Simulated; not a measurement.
# Sn: the cost of one run

Computed with an electronic-structure code through its Python package. Level of theory: DFT LDA, plane waves, PAW.

**1. Starting point**

The structure is cubic, space group Fd-3m (No. 227). The conventional cell has a = 6.467 Å, b = 6.467 Å, c = 6.467 Å, α = 90.00°, β = 90.00°, γ = 90.00°. Sn (site symmetry -43m) is surrounded by 4 Sn at 2.80 Å.

The script holds or builds the structure itself.

**2. The script**

Contents of run_smear.py:

```python
"""How the energy of Sn depends on the smearing."""

import dft as az
import numpy as np

vectors = np.array([
    [0.0, 3.233343, 3.233343],
    [3.233343, 0.0, 3.233343],
    [3.233343, 3.233343, 0.0],
])
crystal = (
    az.Lattice.of(vectors)
    .atom("Sn", (0.0, 0.0, 0.0))
    .atom("Sn", (0.25, 0.25, 0.25))
)

setup = (
    crystal.calculation()
    .kpoints(5, 5, 5, center="gamma")
    .basis(18 * az.Ha)
    .scf(tolerance=1e-09)
    .functional("LDA")
    .mixing("broyden", preconditioner="resta")
)

rows = []
for value in [0.25, 0.15, 0.1, 0.05, 0.025]:
    summary = setup.occupations("fermi_dirac", width=value).run().report
    rows.append((value, summary["free_energy_ev"] / len(summary["lattice"]["sites"]), summary["n_iterations"], summary["n_kpoints"]))

print("  width (eV)   F/atom (eV)    iterations      k-points")
for row in rows:
    print(f"{str(row[0]):>12s}  {row[1]:12.5f}  {row[2]:12d}  {row[3]:12d}")

# differences from the last row
for row in rows[:-1]:
    shift = 1000 * (row[1] - rows[-1][1])
    print(f"{row[0]}: {shift:+.2f} meV/atom" + ("  (within 5 meV)" if abs(shift) < 5 else ""))
```

**3. What the engine is handed**

The package turns the script's settings into the engine's input (first run):

```yaml
crystal:
  lattice:
    - [0.0, 3.233343, 3.233343]
    - [3.233343, 0.0, 3.233343]
    - [3.233343, 3.233343, 0.0]
  atoms:
    - { symbol: Sn, position: [0.0, 0.0, 0.0] }
    - { symbol: Sn, position: [0.25, 0.25, 0.25] }
basis:
  ecutwfc: 489.804952427784
kpoints:
  mp_grid:
    grid: [5, 5, 5]
    shift: [0.0, 0.0, 0.0]
hamiltonian:
  xc: lda
scf:
  convergence:
    dr2_threshold: 1.0e-09
  mixing:
    algorithm: broyden
    preconditioner: resta
  occupations:
    method: fermi_dirac
    width: 0.25
```

**4. Launch**

Run with:

```sh
> python run_smear.py
```

Q: Estimate wall time and peak memory on 1 thread of Arm Neoverse V1, shared host.

About 5.8 s, with a peak of 0.35 GiB.
